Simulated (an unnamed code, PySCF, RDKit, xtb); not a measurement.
# C2H4BClF2: a search for the lowest isomer, part 2 of 2

Only the formula C2H4BClF2 is given. Aim: find the structure of lowest free energy at 298.15 K, then its properties.

xtb, the unnamed code and PySCF; isolated molecules.

**11. c313b at MP2/def2-TZVPP**

File input.yaml:

```yaml
crystal:
  periodic: [false, false, false]
  atoms:
    - {symbol: C, position_ang: [0.143155, 2.329104, -0.274979]}
    - {symbol: C, position_ang: [1.253755, 1.974819, -1.241300]}
    - {symbol: B, position_ang: [0.156489, 1.447601, 1.022637]}
    - {symbol: Cl, position_ang: [1.101890, 0.263995, -1.760425]}
    - {symbol: F, position_ang: [1.293523, 1.087594, 1.590312]}
    - {symbol: F, position_ang: [-0.953441, 1.081868, 1.634157]}
    - {symbol: H, position_ang: [-0.838858, 2.265727, -0.767660]}
    - {symbol: H, position_ang: [0.265889, 3.382883, 0.041998]}
    - {symbol: H, position_ang: [2.244515, 2.074586, -0.777772]}
    - {symbol: H, position_ang: [1.228821, 2.585012, -2.153962]}
basis:
  gaussian: {orbitals: def2-TZVPP}
correlation: {method: mp2, frozen_orbitals: {C: 1, H: 0, Cl: 5, B: 1, F: 1}}
```

The run is started by

```console
$ dft run input.yaml --threads 2 --pin off --max-ram 4350MiB --events-out events.jsonl --progress --plain --runs-dir runs
```

Standard output, cut to the lines that bear on the results:

```text
Warning: RAYON_NUM_THREADS=2 ignored (pool sized by the plan → 2); use --threads N
Functional definition: HF
  name "HF"
[...]
1550 factors; integrals over basis functions are off by at most 9.9e-4 eV
[...]
mean field -20719.03476045 eV, -761.4104835802 hartree, gradient 1.0e-6 eV, S^2 0.000000; 0 other end points of the search recorded, 0 dependent functions left out
10 core orbitals not correlated: weight in the atoms' cores, before any rotation towards them, 1.000 or more for the frozen orbitals, at most 0.000 for the correlated occupied ones
reference -20719.03476045 eV, -761.4104835802 hartree; 18, 18 occupied and 225, 225 virtual orbitals, 1550 factors
second order -30.48863642 eV of doubles, -0.00000000 eV of singles
Total energy: -20749.52339686 eV, -762.5309203026 hartree
```

It took 3.6 s on 2 threads of Intel Xeon 6975P-C (Granite Rapids), shared host; peak memory 0.66 GiB.

**12. c300b at CCSD(T)/def2-SVP**

File input.yaml:

```yaml
crystal:
  periodic: [false, false, false]
  atoms:
    - {symbol: C, position_ang: [0.617378, 0.016452, -1.755042]}
    - {symbol: C, position_ang: [1.315616, -1.301810, -1.510031]}
    - {symbol: B, position_ang: [-0.626470, -0.069025, -2.699996]}
    - {symbol: Cl, position_ang: [2.724116, -1.117934, -0.420071]}
    - {symbol: F, position_ang: [-1.329199, 1.005511, -3.003910]}
    - {symbol: F, position_ang: [-1.029474, -1.209222, -3.233507]}
    - {symbol: H, position_ang: [0.288985, 0.464370, -0.800393]}
    - {symbol: H, position_ang: [1.319815, 0.753917, -2.182166]}
    - {symbol: H, position_ang: [0.646305, -2.035267, -1.040293]}
    - {symbol: H, position_ang: [1.693585, -1.741280, -2.443095]}
basis:
  gaussian:
    orbitals: def2-SVP
correlation:
  method: ccsd_t
  frozen_orbitals: {C: 1, H: 0, Cl: 5, B: 1, F: 1}
```

The run is started by

```console
$ dft run input.yaml --threads 2 --pin off --max-ram 4350MiB --events-out events.jsonl --progress --plain --runs-dir runs
```

Standard output, cut to the lines that bear on the results:

```text
Warning: RAYON_NUM_THREADS=2 ignored (pool sized by the plan → 2); use --threads N
[... 2 set-up lines as earlier in the session ...]
[...]
1057 factors; integrals over basis functions are off by at most 1.1e-3 eV
[...]
mean field -20704.76720191 eV, -760.8861604750 hartree, gradient 7.8e-7 eV, S^2 0.000000; 0 other end points of the search recorded, 0 dependent functions left out
10 core orbitals not correlated: weight in the atoms' cores, before any rotation towards them, 1.000 or more for the frozen orbitals, at most 0.000 for the correlated occupied ones
reference -20704.76720191 eV, -760.8861604750 hartree; 18, 18 occupied and 80, 80 virtual orbitals, 1057 factors
second order -23.40643923 eV of doubles, -0.00000000 eV of singles
cycle   1  -23.98638404 eV  change   -5.8e-1 eV  update   1.0e-1
[...]
cycle   9  -24.60658499 eV  change   -7.1e-6 eV  update   1.1e-5
perturbative correction -0.56311656 eV, -0.0206941519 hartree
Total energy: -20729.93690346 eV, -761.8111299461 hartree
```

Wall time 6.6 s (2 threads of Intel Xeon 6975P-C (Granite Rapids), shared host); peak memory 0.55 GiB.

**13. Putting it together**

Energies in kcal/mol from c313b; G adds the thermal terms to the CCSD(T)/def2-SVP + MP2/def2-TZVPP - MP2/def2-SVP energy. The columns left of the relaxed level are at the tight-binding geometries.

```
label           SMILES     spin  GFN2-xTB  HF/STO-3G  r2SCAN-D4/def2-SVP  PBE0-D3(BJ)/def2-SVP  HF/def2-SVP  MP2/def2-SVP  CCSD(T)/def2-SVP + MP2/def2-TZVPP - MP2/def2-SVP    G  share at equilibrium     T1
c313b        FB(F)CCCl  singlet       0.0        0.0                 0.0                   0.0          0.0           0.0                                               0.0  0.0                70.1 %  0.011
c300b        FB(F)CCCl  singlet      -0.4        0.0                 0.4                   0.5          0.5           0.9                                               0.5  0.6                25.6 %  0.011
c967b  C[C@H](Cl)B(F)F  singlet       1.0        0.6                 1.2                   1.5          2.3           1.7                                               1.8  1.9                 3.0 %  0.012
c961b  C[C@H](Cl)B(F)F  singlet       2.2        0.8                 2.6                   2.8          3.3           2.7                                               2.9  2.3                 1.4 %  0.011
```

Lowest found: c313b, `FB(F)CCCl`, a singlet of point group C1. Bond lengths: C1–C2 1.514 Å, C1–B3 1.569 Å, C2–Cl4 1.794 Å, B3–F5 1.321 Å, B3–F6 1.319 Å, C1–H7 1.101 Å, C1–H8 1.107 Å, C2–H9 1.098 Å, C2–H10 1.098 Å. Some angles: C1–C2–Cl4 110.2°, C2–C1–B3 113.0°, C1–B3–F5 121.1°, C1–B3–F6 122.2°, F5–B3–F6 116.7°, C1–C2–H9 111.8°, C1–C2–H10 112.6°, Cl4–C2–H9 106.6°, Cl4–C2–H10 106.7°, C2–C1–H7 110.8°.

```xyz
10

C     0.1432    2.3291   -0.2750
C     1.2538    1.9748   -1.2413
B     0.1565    1.4476    1.0226
Cl    1.1019    0.2640   -1.7604
F     1.2935    1.0876    1.5903
F    -0.9534    1.0819    1.6342
H    -0.8389    2.2657   -0.7677
H     0.2659    3.3829    0.0420
H     2.2445    2.0746   -0.7778
H     1.2288    2.5850   -2.1540
```

**14. Density, orbitals and dipole (PBE0/def2-SVPD)**

File input.yaml:

```yaml
crystal:
  periodic: [false, false, false]
  atoms:
    - symbol: C
      position_ang: [0.143155, 2.329104, -0.274979]
    - symbol: C
      position_ang: [1.253755, 1.974819, -1.241300]
    - symbol: B
      position_ang: [0.156489, 1.447601, 1.022637]
    - symbol: Cl
      position_ang: [1.101890, 0.263995, -1.760425]
    - symbol: F
      position_ang: [1.293523, 1.087594, 1.590312]
    - symbol: F
      position_ang: [-0.953441, 1.081868, 1.634157]
    - symbol: H
      position_ang: [-0.838858, 2.265727, -0.767660]
    - symbol: H
      position_ang: [0.265889, 3.382883, 0.041998]
    - symbol: H
      position_ang: [2.244515, 2.074586, -0.777772]
    - symbol: H
      position_ang: [1.228821, 2.585012, -2.153962]
basis:
  gaussian: {orbitals: def2-SVPD}
hamiltonian: {xc: pbe0}
output: {forces: true, orbitals: {seedname: orbitals}}
```

The run is started by

```console
$ dft run input.yaml --threads 2 --pin off --max-ram 4350MiB --events-out events.jsonl --progress --plain --runs-dir runs
```

Standard output, cut to the lines that bear on the results:

```text
Warning: RAYON_NUM_THREADS=2 ignored (pool sized by the plan → 2); use --threads N
[... 2 set-up lines as earlier in the session ...]
[...]
1409 factors; their error is unknown
[...]
mean field -20753.34661509 eV, -762.6714209809 hartree, gradient 6.2e-5 eV, S^2 0.000000; 0 other end points of the search recorded, 0 dependent functions left out
[...]
reference -20753.34665601 eV, -762.6714224847 hartree; 28, 28 occupied and 137, 137 virtual orbitals, 1409 factors
[...]
Atom 5 at    -0.953441     1.081868     1.634157 Å, force    -0.169267    -0.052255     0.102220 eV/Å
Atom 6 at    -0.838858     2.265727    -0.767660 Å, force     0.039123     0.005442     0.026891 eV/Å
Atom 7 at     0.265889     3.382883     0.041998 Å, force     0.011559    -0.032777    -0.035652 eV/Å
Atom 8 at     2.244515     2.074586    -0.777772 Å, force    -0.035608    -0.032898    -0.024985 eV/Å
Atom 9 at     1.228821     2.585012    -2.153962 Å, force    -0.016622    -0.051778     0.045025 eV/Å
Dipole moment:     0.021292     0.567745    -0.142739 e Å
```

Run time: 2.7 s. Hardware: 2 threads of Intel Xeon 6975P-C (Granite Rapids), shared host.

**15. Frequencies after a tight-binding relaxation (GFN2-xTB)**

File start.xyz:

```xyz
10
c313b
C      0.143155     2.329104    -0.274979
C      1.253755     1.974819    -1.241300
B      0.156489     1.447601     1.022637
Cl     1.101890     0.263995    -1.760425
F      1.293523     1.087594     1.590312
F     -0.953441     1.081868     1.634157
H     -0.838858     2.265727    -0.767660
H      0.265889     3.382883     0.041998
H      2.244515     2.074586    -0.777772
H      1.228821     2.585012    -2.153962
```

The run is started by

```console
$ xtb start.xyz --gfn 2 --ohess tight
```

Standard output, cut to the lines that bear on the results:

```text
[...]
         ::                     SUMMARY                     ::
         :::::::::::::::::::::::::::::::::::::::::::::::::::::
         :: total energy             -21.664484589000 Eh    ::
         :: gradient norm              0.000411115764 Eh/a0 ::
         :: HOMO-LUMO gap              4.785008428692 eV    ::
         ::.................................................::
         :: SCC energy               -21.792044360397 Eh    ::
         :: -> isotropic ES            0.058939829226 Eh    ::
         :: -> anisotropic ES         -0.000136637026 Eh    ::
         :: -> anisotropic XC         -0.000584399959 Eh    ::
         :: -> dispersion             -0.005412657705 Eh    ::
         :: repulsion energy           0.127559771397 Eh    ::
         :: add. restraining           0.000000000000 Eh    ::
         :: total charge               0.000000000000 e     ::
         :::::::::::::::::::::::::::::::::::::::::::::::::::::
[...]
          | TOTAL ENERGY              -21.664484589101 Eh   |
          | TOTAL ENTHALPY            -21.592440206305 Eh   |
          | TOTAL FREE ENERGY         -21.632398856029 Eh   |
          | GRADIENT NORM               0.000410445959 Eh/α |
[...]
```

**16. Electronic excitations (TD-B3LYP/def2-SVPD)**

An in-house driver calls PySCF's response routines at TD-B3LYP/def2-SVPD; it has no typed input.

Standard output:

```text
coarse grid: 9536 points
cycle   1  E = -763.0015373160  dE =  5.089e-01  |g| = 6.282e-01  |ddm| = 4.224e+00
cycle   2  E = -762.9323683005  dE =  6.917e-02  |g| = 9.327e-01  |ddm| = 1.461e+00
cycle   3  E = -763.0736764048  dE = -1.413e-01  |g| = 7.392e-02  |ddm| = 7.362e-01
cycle   4  E = -763.0748329655  dE = -1.157e-03  |g| = 2.172e-02  |ddm| = 1.030e-01
cycle   5  E = -763.0749394637  dE = -1.065e-04  |g| = 5.168e-03  |ddm| = 3.112e-02
cycle   6  E = -763.0749461100  dE = -6.646e-06  |g| = 1.496e-03  |ddm| = 1.054e-02
final grid: 90072 points
cycle   7  E = -763.1609890307  dE = -4.789e-05  |g| = 6.147e-03  |ddm| = 6.954e-02
cycle   8  E = -763.1609791282  dE =  9.903e-06  |g| = 8.675e-03  |ddm| = 1.755e-02
cycle   9  E = -763.1609984228  dE = -1.929e-05  |g| = 6.304e-04  |ddm| = 1.087e-02
cycle  10  E = -763.1609985112  dE = -8.844e-08  |g| = 2.065e-04  |ddm| = 1.056e-03
cycle  11  E = -763.1609985188  dE = -7.604e-09  |g| = 6.279e-05  |ddm| = 2.511e-04
cycle  12  E = -763.1609985195  dE = -6.421e-10  |g| = 2.128e-05  |ddm| = 7.833e-05
converged SCF energy = -763.1609985195

Static polarisability (au): isotropic 52.775, principal 47.665 52.069 58.590

Singlet excitations
state   eV       nm        f      main configurations
  1   6.9171    179.2   0.00017   H->L 0.90
  2   7.0930    174.8   0.00448   H-1->L 0.90
  3   7.5101    165.1   0.01049   H->L+2 0.88
  4   7.5823    163.5   0.01545   H-1->L+2 0.89
  5   7.6854    161.3   0.00695   H->L+1 0.95
  6   7.8103    158.7   0.04089   H-1->L+1 0.94
  7   8.2399    150.5   0.00942   H-2->L 0.94
  8   8.4578    146.6   0.00256   H->L+3 0.94

Triplet excitations (Tamm-Dancoff, eV): 6.4614 6.5509 7.1728
```

The roots found:

```
excited state  energy (eV)  strength
            1        6.917    0.0002
            2        7.093    0.0045
            3        7.510    0.0105
            4        7.582    0.0155
            5        7.685    0.0069
            6        7.810    0.0409
            7        8.240    0.0094
            8        8.458    0.0026
```

**17. NMR shieldings (GIAO PBE0/pcSseg-1)**

An in-house driver calls PySCF's response routines at GIAO PBE0/pcSseg-1; it has no typed input.

Standard output:

```text
coarse grid: 9536 points
cycle   1  E = -762.8648957906  dE =  5.645e-01  |g| = 6.264e-01  |ddm| = 2.695e+00
cycle   2  E = -762.8226238495  dE =  4.227e-02  |g| = 8.592e-01  |ddm| = 8.397e-01
cycle   3  E = -762.9323738128  dE = -1.097e-01  |g| = 5.907e-02  |ddm| = 4.535e-01
cycle   4  E = -762.9330645953  dE = -6.908e-04  |g| = 2.308e-02  |ddm| = 6.086e-02
cycle   5  E = -762.9331790349  dE = -1.144e-04  |g| = 4.072e-03  |ddm| = 1.796e-02
cycle   6  E = -762.9331827667  dE = -3.732e-06  |g| = 1.555e-03  |ddm| = 6.011e-03
final grid: 90072 points
cycle   7  E = -762.9752307131  dE = -5.094e-05  |g| = 7.063e-03  |ddm| = 1.761e-02
cycle   8  E = -762.9752241012  dE =  6.612e-06  |g| = 8.596e-03  |ddm| = 1.105e-02
cycle   9  E = -762.9752420119  dE = -1.791e-05  |g| = 8.890e-04  |ddm| = 6.733e-03
cycle  10  E = -762.9752421540  dE = -1.421e-07  |g| = 2.402e-04  |ddm| = 9.453e-04
cycle  11  E = -762.9752421643  dE = -1.036e-08  |g| = 6.010e-05  |ddm| = 1.641e-04
cycle  12  E = -762.9752421648  dE = -4.995e-10  |g| = 2.124e-05  |ddm| = 5.170e-05
converged SCF energy = -762.9752421648

GIAO shielding tensors (ppm)
atom      isotropic    diamagn.    paramagn.     s11        s22        s33       span
  0 C      164.563     253.814     -89.251    148.127    162.158    183.404     35.278
  1 C      138.921     246.443    -107.523    112.231    133.758    170.773     58.542
  2 B       71.950     190.720    -118.770     47.570     80.675     87.606     40.036
  3 Cl     821.540    1148.939    -327.399    606.359    781.419   1076.843    470.484
  4 F      245.715     468.964    -223.249     55.716    295.032    386.396    330.680
  5 F      230.865     468.328    -237.462     42.935    290.489    359.171    316.236
  6 H       29.762      30.835      -1.074     26.042     28.687     34.556      8.514
  7 H       30.128      26.570       3.558     25.686     27.280     37.420     11.735
  8 H       27.629      28.591      -0.962     23.021     26.475     33.391     10.371
  9 H       27.770      27.625       0.144     21.744     27.028     34.537     12.793
```

Isotropic shieldings, averaged over atoms that the bond graph makes equivalent (absolute, not shifts):

```
  atoms  shielding (ppm)
     C1            164.6
     C2            138.9
     B3             72.0
    Cl4            821.5
 F5, F6            238.3
 H7, H8            29.95
H9, H10            27.70
```

**18. The cation at the same geometry (PBE0/def2-SVPD)**

File input.yaml:

```yaml
crystal:
  periodic: [false, false, false]
  atoms:
    - {symbol: C, position_ang: [0.143155, 2.329104, -0.274979]}
    - {symbol: C, position_ang: [1.253755, 1.974819, -1.241300]}
    - {symbol: B, position_ang: [0.156489, 1.447601, 1.022637]}
    - {symbol: Cl, position_ang: [1.101890, 0.263995, -1.760425]}
    - {symbol: F, position_ang: [1.293523, 1.087594, 1.590312]}
    - {symbol: F, position_ang: [-0.953441, 1.081868, 1.634157]}
    - {symbol: H, position_ang: [-0.838858, 2.265727, -0.767660]}
    - {symbol: H, position_ang: [0.265889, 3.382883, 0.041998]}
    - {symbol: H, position_ang: [2.244515, 2.074586, -0.777772]}
    - {symbol: H, position_ang: [1.228821, 2.585012, -2.153962]}
basis:
  gaussian:
    orbitals: def2-SVPD
total_charge: 1
magnetization:
  spin_polarized: true
  initial_magnetization: 1
hamiltonian:
  xc: pbe0
```

The run is started by

```console
$ dft run input.yaml --threads 2 --pin off --max-ram 4350MiB --events-out events.jsonl --progress --plain --runs-dir runs
```

Standard output, cut to the lines that bear on the results:

```text
Warning: RAYON_NUM_THREADS=2 ignored (pool sized by the plan → 2); use --threads N
[... 2 set-up lines as earlier in the session ...]
[...]
1409 factors; their error is unknown
[...]
mean field -20742.17159078 eV, -762.2607464121 hartree, gradient 5.0e-6 eV, S^2 0.753047; 4 other end points of the search recorded, 0 dependent functions left out
reference -20742.17163551 eV, -762.2607480560 hartree; 28, 27 occupied and 137, 138 virtual orbitals, 1409 factors
Total energy: -20742.17163551 eV, -762.2607480560 hartree
```

It took 13 s on 2 threads of Intel Xeon 6975P-C (Granite Rapids), shared host; peak memory 0.83 GiB.

Difference from the parent: 11.18 eV.

**19. The anion at the same geometry (PBE0/def2-SVPD)**

input.yaml, as its differences from that of step 18:

```diff
@@ -16,3 +16,3 @@
     orbitals: def2-SVPD
-total_charge: 1
+total_charge: -1
 magnetization:
@@ -22 +22,3 @@
   xc: pbe0
+scf:
+  lower_state_search: off
```

The run is started by

```console
$ dft run input.yaml --threads 2 --pin off --max-ram 4350MiB --events-out events.jsonl --progress --plain --runs-dir runs
```

Standard output, cut to the lines that bear on the results:

```text
Warning: RAYON_NUM_THREADS=2 ignored (pool sized by the plan → 2); use --threads N
[... 2 set-up lines as earlier in the session ...]
[...]
1409 factors; their error is unknown
[...]
mean field -20752.04754616 eV, -762.6236810784 hartree, gradient 2.4e-6 eV, S^2 0.750513; 0 other end points of the search recorded, 0 dependent functions left out
reference -20752.04758144 eV, -762.6236823749 hartree; 29, 28 occupied and 136, 137 virtual orbitals, 1409 factors
Total energy: -20752.04758144 eV, -762.6236823749 hartree
Checks for a lower state left out: stability, starts, cluster_reference, orbital_swaps, neighbouring_geometries, increment
```

It took 4.5 s on 2 threads of Intel Xeon 6975P-C (Granite Rapids), shared host; peak memory 0.51 GiB.

Parent less the species with the added electron: -1.30 eV. The extra electron isn't bound at this geometry, so the number measures the basis, not the molecule.

**20. The triplet at the same geometry (PBE0/def2-SVPD)**

input.yaml, as its differences from that of step 19:

```diff
@@ -16,9 +16,6 @@
     orbitals: def2-SVPD
-total_charge: -1
+hamiltonian:
+  xc: pbe0
 magnetization:
   spin_polarized: true
-  initial_magnetization: 1
-hamiltonian:
-  xc: pbe0
-scf:
-  lower_state_search: off
+  initial_magnetization: 2
```

The run is started by

```console
$ dft run input.yaml --threads 2 --pin off --max-ram 4350MiB --events-out events.jsonl --progress --plain --runs-dir runs
```

Standard output, cut to the lines that bear on the results:

```text
Warning: RAYON_NUM_THREADS=2 ignored (pool sized by the plan → 2); use --threads N
[... 2 set-up lines as earlier in the session ...]
[...]
1409 factors; their error is unknown
[...]
mean field -20746.64771028 eV, -762.4252407700 hartree, gradient 8.6e-6 eV, S^2 2.004722; 4 other end points of the search recorded, 0 dependent functions left out
reference -20746.64775206 eV, -762.4252423053 hartree; 29, 27 occupied and 136, 138 virtual orbitals, 1409 factors
Total energy: -20746.64775206 eV, -762.4252423053 hartree
```

Run time: 13 s. Hardware: 2 threads of Intel Xeon 6975P-C (Granite Rapids), shared host; peak memory 0.84 GiB.

It lies 6.70 eV above the singlet.

**21. Summary of results**

The summary covers parts 1 to 2.

| quantity | value |
| --- | --- |
| lowest structure found | FB(F)CCCl, singlet, C1 |
| next finalist | FB(F)CCCl, singlet, 0.6 kcal/mol higher in G |
| share at equilibrium, among the finalists | 70.1 % |
| funnel | 118 starts, 76 minima at GFN2-xTB, 11 screening runs, 2 rescued, 6 relaxed, 4 ranked |
| harmonic wavenumbers, lowest and highest (PBE0-D3(BJ)/def2-SVP) | 38 and 3184 cm⁻¹ |
| rotational constants, same geometry | 0.1565, 0.05137, 0.05015 cm⁻¹ |
| dipole moment (PBE0/def2-SVPD) | 2.81 D |
| HOMO energy (PBE0/def2-SVPD) | -8.71 eV |
| LUMO energy (PBE0/def2-SVPD) | -0.17 eV |
| HOMO–LUMO gap (PBE0/def2-SVPD) | 8.54 eV |
| lowest excitation (TD-B3LYP/def2-SVPD) | 6.92 eV (f = 0.000) |
| strongest of the states computed, same level | 7.81 eV (f = 0.041) |
| lowest triplet excitation, same level, Tamm-Dancoff | 6.46 eV |
| vertical ionisation energy | 11.18 eV |
| vertical electron affinity | -1.30 eV (unbound: the value depends on the basis) |
| vertical triplet less singlet | +6.70 eV |

The search ends on `FB(F)CCCl`. The next finalist is drawn with the same bonds. At 0.6 kcal/mol the two aren't resolved. GFN2-xTB, HF/STO-3G, r2SCAN-D4/def2-SVP, PBE0-D3(BJ)/def2-SVP, HF/def2-SVP and MP2/def2-SVP already put its bonding pattern lowest among the structures in one piece. 2 minima inside the window were never screened. Lowest found is not proven lowest: the search is finite, and each finalist counts with one conformer. Patterns outside the rules of the enumeration were met only by chance. The lowest isomer need not be the one that is made and kept in a bottle, which depends on barriers.
